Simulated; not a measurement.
**YAs: a single-point run**

Aim: a sound single-point run of YAs. The structure is shown as the input types it.

Method: density functional or hybrid calculation with the settings of its input, plane waves (as first typed).

2 further runs of the same task are left out: 2 that didn't finish.

## (1) The system as given

Symmetry: Fm-3m, No. 225, cubic system. Conventional cell: a = 5.826 Å, b = 5.826 Å, c = 5.826 Å, α = 90.00°, β = 90.00°, γ = 90.00°. Y (site symmetry m-3m) has 6 As at 2.91 Å as nearest neighbours. As (site symmetry m-3m) is surrounded by 6 Y at 2.91 Å.

The input asks for a charge of +2 e on the cell.

Coordinates:

```
Y As
1.0
     0.00000    2.91280    2.91280
     2.91280    0.00000    2.91280
     2.91280    2.91280    0.00000
Y As
1 1
Cartesian
  0.0000 0.0000 0.0000
  2.9128 2.9128 2.9128
```

## (2) The calculation

input.yaml reads:

```yaml
crystal:
  lattice:
    - [0.0, 2.9128000809, 2.9128000809]
    - [2.9128000809, 0.0, 2.9128000809]
    - [2.9128000809, 2.9128000809, 0.0]
  atoms:
    - { symbol: "Y", position: [0.0, 0.0, 0.0] }
    - { symbol: As, position: [0.5, 0.5, 0.5] }
kpoints:
  mp_grid: { grid: [4, 4, 4] }
hamiltonian:
  xc: hse06
scf:
  occupations: { method: fermi_dirac, width: 0.02 }
  n_extra_bands: 4
  max_iter: 78
output:
  forces: true
  stress: true
  eigenvalues: true
total_charge: 2
```

The run is started by

```console
dft run input.yaml --threads 4 --pin off --max-ram 3686MiB --backend cpu --events-out ev --progress --plain --runs-dir out
```

Q: Will this input give a usable result? If not, why, and what should change?

The program finished normally, with warnings (filled band counts differ across k points, stress exchange threshold loose, stress scf threshold loose). It gives a pressure of 33 GPa, which is large; a structure far from rest gives such values too, whatever the setting.

The suspect setting: total_charge is 2. The typed charge changes the electron count, so this is no longer the system that was meant.

Run again and compare: delete total_charge (the default then holds).

Time and hardware: of two timed runs behind this (inputs of 2 atoms), the shorter took 5.9 s of wall time and the longer 6.1 s, on 4 threads of Arm Neoverse V2. For example: HSE06 single point, 5.9 s. The hosts were shared with other jobs. The program was a development build.
